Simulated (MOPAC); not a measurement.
# AM1 run of GeHCl3 (SMILES [Cl][GeH]([Cl])[Cl])

What is the adiabatic ionisation energy of GeHCl3 at AM1? 

Program for the calculation: MOPAC 23.2.5.

7 further runs of the same task are left out: 7 set aside as unsound or not needed.

## 1. The structure to begin with

GeHCl3 has 5 atoms, charge 0, and is taken as a singlet. As SMILES, `[Cl][GeH]([Cl])[Cl]`. All atoms were displaced at random from a relaxed shape. The run starts from this shape.

Bond lengths: Cl1–Ge2 2.128 Å, Ge2–Cl3 2.127 Å, Ge2–Cl4 2.137 Å, Ge2–H5 1.516 Å. Angles: Cl1–Ge2–Cl3 108.3°, Cl1–Ge2–Cl4 109.0°, Cl3–Ge2–Cl4 108.4°, Cl1–Ge2–H5 110.8°, Cl3–Ge2–H5 110.0°, Cl4–Ge2–H5 110.4°.

## 2. A geometry optimisation at AM1

Input file job.mop:

```
CYCLES=300 GRADIENTS GNORM=0.05 DISP BONDS AM1 AUX(PRECISION=6) THREADS=1
Cl3GeH

Cl    -1.175627    -0.021984     1.715394
Ge     0.094890     0.092957     0.012631
Cl     1.108987    -1.765818    -0.188695
Cl    -1.105043     0.397274    -1.729831
H      1.099625     1.217181     0.165751
```

Launch:

```console
$ mopac job.mop
```

job.out:

```text
MOPAC v23.2.5
AM1 CALCULATION RESULTS
[...]
 *  GNORM      - EXIT WHEN GRADIENT NORM DROPS BELOW 0.050
[...]
           Empirical Formula: H Cl3 Ge  =     5 atoms
      MOLECULAR POINT GROUP   :   C1
[...]
 CYCLE:     1 TIME:   0.004 TIME LEFT:  2.00D  GRAD.:    17.122 HEAT: -101.7098
[...]
 CYCLE:    17 TIME:   0.000 TIME LEFT:  2.00D  GRAD.:     0.040 HEAT: -102.1219
[...]
     SCF FIELD WAS ACHIEVED
[...]
                              SUM =       -102.12187 KCAL/MOL = FINAL HEAT OF FORMATION
          TOTAL ENERGY            =      -1221.04044 EV
          ELECTRONIC ENERGY       =      -2442.07540 EV
          CORE-CORE REPULSION     =       1221.03495 EV
          COSMO AREA              =        132.44 SQUARE ANGSTROMS
          COSMO VOLUME            =        125.23 CUBIC ANGSTROMS
          GRADIENT NORM           =          0.04018          =       0.01797 PER ATOM
          IONIZATION POTENTIAL    =         12.254316 EV
          HOMO LUMO ENERGIES (EV) =        -12.254 -1.718
          NO. OF FILLED LEVELS    =         13
          MOLECULAR WEIGHT        =        179.9569         POINT GROUP:  C3v
[...]
                             CARTESIAN COORDINATES
   1   Cl       -1.185410754    -0.033078194     1.696178471
   2   Ge        0.114271757     0.111438673     0.013325836
   3   Cl        1.090674596    -1.771797925    -0.192339034
   4   Cl       -1.111214803     0.378087394    -1.709873624
   5    H        1.138379849     1.275393231     0.177066728
           Empirical Formula: H Cl3 Ge  =     5 atoms
      MOLECULAR POINT GROUP   :   C3v
[...]
              NET ATOMIC CHARGES AND DIPOLE CONTRIBUTIONS
  ATOM NO.   TYPE          CHARGE      No. of ELECS.   s-Pop       p-Pop
    1         Cl          -0.299439        7.2994     1.98351     5.31593
    2         Ge           0.944892        3.0551     0.87480     2.18031
    3         Cl          -0.299423        7.2994     1.98351     5.31591
    4         Cl          -0.299406        7.2994     1.98351     5.31590
    5          H          -0.046624        1.0466     1.04662
 DIPOLE           X         Y         Z       TOTAL
 POINT-CHG.     1.998     2.272     0.317     3.042
 HYBRID        -0.380    -0.431    -0.060     0.578
 SUM            1.618     1.841     0.256     2.465
[...]
 * JOB ENDED NORMALLY *
[...]
```

Wall time 0.06 s (1 thread of Arm Neoverse V2, shared host).

The path in brief:

```csv
step,energy from the first frame kept (eV),largest force (eV/Å)
0,0.0000,0.5883
1,-0.0075,0.3442
2,-0.0109,0.3562
3,-0.0134,0.1035
4,-0.0149,0.0929
5,-0.0174,0.0850
6,-0.0177,0.0262
7,-0.0177,0.0228
8,-0.0178,0.0192
9,-0.0178,0.0233
10,-0.0178,0.0103
11,-0.0179,0.0074
12,-0.0179,0.0050
13,-0.0179,0.0050
14,-0.0179,0.0056
15,-0.0179,0.0017
16,-0.0179,0.0010
```

After the run. Bond lengths: Cl1–Ge2 2.131 Å, Ge2–Cl3 2.131 Å, Ge2–Cl4 2.131 Å, Ge2–H5 1.559 Å. Angles: Cl1–Ge2–Cl3 107.2°, Cl1–Ge2–Cl4 107.2°, Cl3–Ge2–Cl4 107.2°, Cl1–Ge2–H5 111.6°, Cl3–Ge2–H5 111.6°, Cl4–Ge2–H5 111.7°.

## 3. The doublet cation: a structure relaxation at AM1

Input file cl3geh.mop:

```
DOUBLET DISP UHF GNORM=0.05 CHARGE=1 CYCLES=300 AM1 AUX(PRECISION=6) THREADS=1
Cl3GeH

Cl    -1.185411 +1    -0.033078 +1     1.696178 +1
Ge     0.114272 +1     0.111439 +1     0.013326 +1
Cl     1.090675 +1    -1.771798 +1    -0.192339 +1
Cl    -1.111215 +1     0.378087 +1    -1.709874 +1
H      1.138380 +1     1.275393 +1     0.177067 +1
```

Launch:

```console
$ mopac cl3geh.mop
```

cl3geh.out:

```text
MOPAC v23.2.5
AM1 CALCULATION RESULTS
[...]
 *  GNORM      - EXIT WHEN GRADIENT NORM DROPS BELOW 0.050
[...]
           Empirical Formula: H Cl3 Ge  =     5 atoms
      MOLECULAR POINT GROUP   :   C3v
[...]
 CYCLE:     1 TIME:   0.004 TIME LEFT:  2.00D  GRAD.:    61.040 HEAT:  175.7674
[...]
 CYCLE:   102 TIME:   0.000 TIME LEFT:  2.00D  GRAD.:     0.039 HEAT:  114.5779
[...]
     SCF FIELD WAS ACHIEVED
[...]
                              SUM =        114.57788 KCAL/MOL = FINAL HEAT OF FORMATION
          TOTAL ENERGY            =      -1211.64345 EV
          ELECTRONIC ENERGY       =      -2418.57050 EV
          CORE-CORE REPULSION     =       1206.92705 EV
          COSMO AREA              =        134.82 SQUARE ANGSTROMS
          COSMO VOLUME            =        127.86 CUBIC ANGSTROMS
          GRADIENT NORM           =          0.03906          =       0.01747 PER ATOM
          IONIZATION POTENTIAL    =         15.919794 EV
          ALPHA SOMO LUMO (EV)    =        -15.920 -8.394
          BETA  SOMO LUMO (EV)    =        -17.478 -7.910
          NO. OF ALPHA ELECTRONS  =         13
          NO. OF BETA  ELECTRONS  =         12
          MOLECULAR WEIGHT        =        179.9569         POINT GROUP:  C1
[...]
                             CARTESIAN COORDINATES
   1   Cl       -1.363369440    -0.138748942     1.712108430
   2   Ge       -0.118461578     0.298311909     0.109643738
   3   Cl        1.452727732    -1.444625939    -0.047537603
   4   Cl       -1.048486007     0.366964443    -1.750304373
   5    H        1.649603645    -1.558233904    -1.353826725
           Empirical Formula: H Cl3 Ge  =     5 atoms
      MOLECULAR POINT GROUP   :   C1
[...]
              NET ATOMIC CHARGES AND DIPOLE CONTRIBUTIONS
  ATOM NO.   TYPE          CHARGE      No. of ELECS.   s-Pop       p-Pop
    1         Cl          -0.164925        7.1649     1.98378     5.18115
    2         Ge           1.059866        2.9401     1.07194     1.86819
    3         Cl           0.019415        6.9806     1.97512     5.00547
    4         Cl          -0.198979        7.1990     1.98393     5.21505
    5          H           0.284624        0.7154     0.71538
 DIPOLE           X         Y         Z       TOTAL
 POINT-CHG.     4.962    -0.372    -1.075     5.091
 HYBRID        -0.715    -0.582    -0.441     1.022
 SUM            4.248    -0.954    -1.517     4.610
[...]
                    (S**2)  =    0.755358
[...]
 * JOB ENDED NORMALLY *
[...]
```

It took 0.24 s on 1 thread of Arm Neoverse V2, shared host.

The path in brief:

```csv
step,energy from the first frame kept (eV),largest force (eV/Å)
0,0.0000,2.2543
5,-0.2952,0.3988
10,-0.3462,0.0176
15,-0.3463,0.0045
20,-0.3463,0.0034
25,-0.3464,0.0045
30,-0.3475,0.0198
35,-0.3552,0.1152
40,-0.5616,0.9731
45,-2.4400,1.0489
50,-2.6215,0.2624
55,-2.6279,0.0410
60,-2.6299,0.1257
65,-2.6352,0.2349
70,-2.6386,0.1808
75,-2.6461,0.1308
80,-2.6502,0.1666
85,-2.6518,0.0353
90,-2.6531,0.0313
95,-2.6533,0.0428
100,-2.6534,0.0109
101,-2.6534,0.0009
```

After the run. Bond lengths: Cl1–Ge2 2.076 Å, Ge2–Cl3 2.352 Å, Ge2–Cl4 2.081 Å, Cl3–H5 1.326 Å. Angles: Cl1–Ge2–Cl3 107.2°, Cl1–Ge2–Cl4 115.4°, Cl3–Ge2–Cl4 105.3°, Ge2–Cl3–H5 103.2°.

## 4. Summary of results

At AM1:

| quantity | value |
| --- | --- |
| run 1, AM1: total energy at the end | -44.87241 Eh |
| run 1, AM1: dipole moment | 2.46 D |
| run 1, AM1: HOMO energy | -12.25 eV |
| run 1, AM1: LUMO energy | -1.72 eV |
| run 1, AM1: HOMO–LUMO gap | 10.54 eV |
| run 1, AM1: heat of formation | -102.1 kcal/mol |
| doublet cation: total energy at the end | -44.52708 Eh |
| doublet cation: HOMO energy (over α and β) | -15.92 eV |
| doublet cation: LUMO energy (over α and β) | -8.39 eV |
| doublet cation: heat of formation | 114.6 kcal/mol |
| doublet cation: ⟨S²⟩ | 0.755 |
| adiabatic ionisation energy (to the doublet cation, no zero-point term) | 9.397 eV |

The adiabatic ionisation energy (to the doublet cation, no zero-point term) is 9.40 eV (907 kJ/mol). The second species lost a bond as it relaxed, so this leads to another structure. The optimisation (run 1, AM1) took 16 steps and changed the energy by -0.018 eV. The optimisation (doublet cation) took 101 steps and changed the energy by -2.653 eV. Bonds broke or formed on the way.
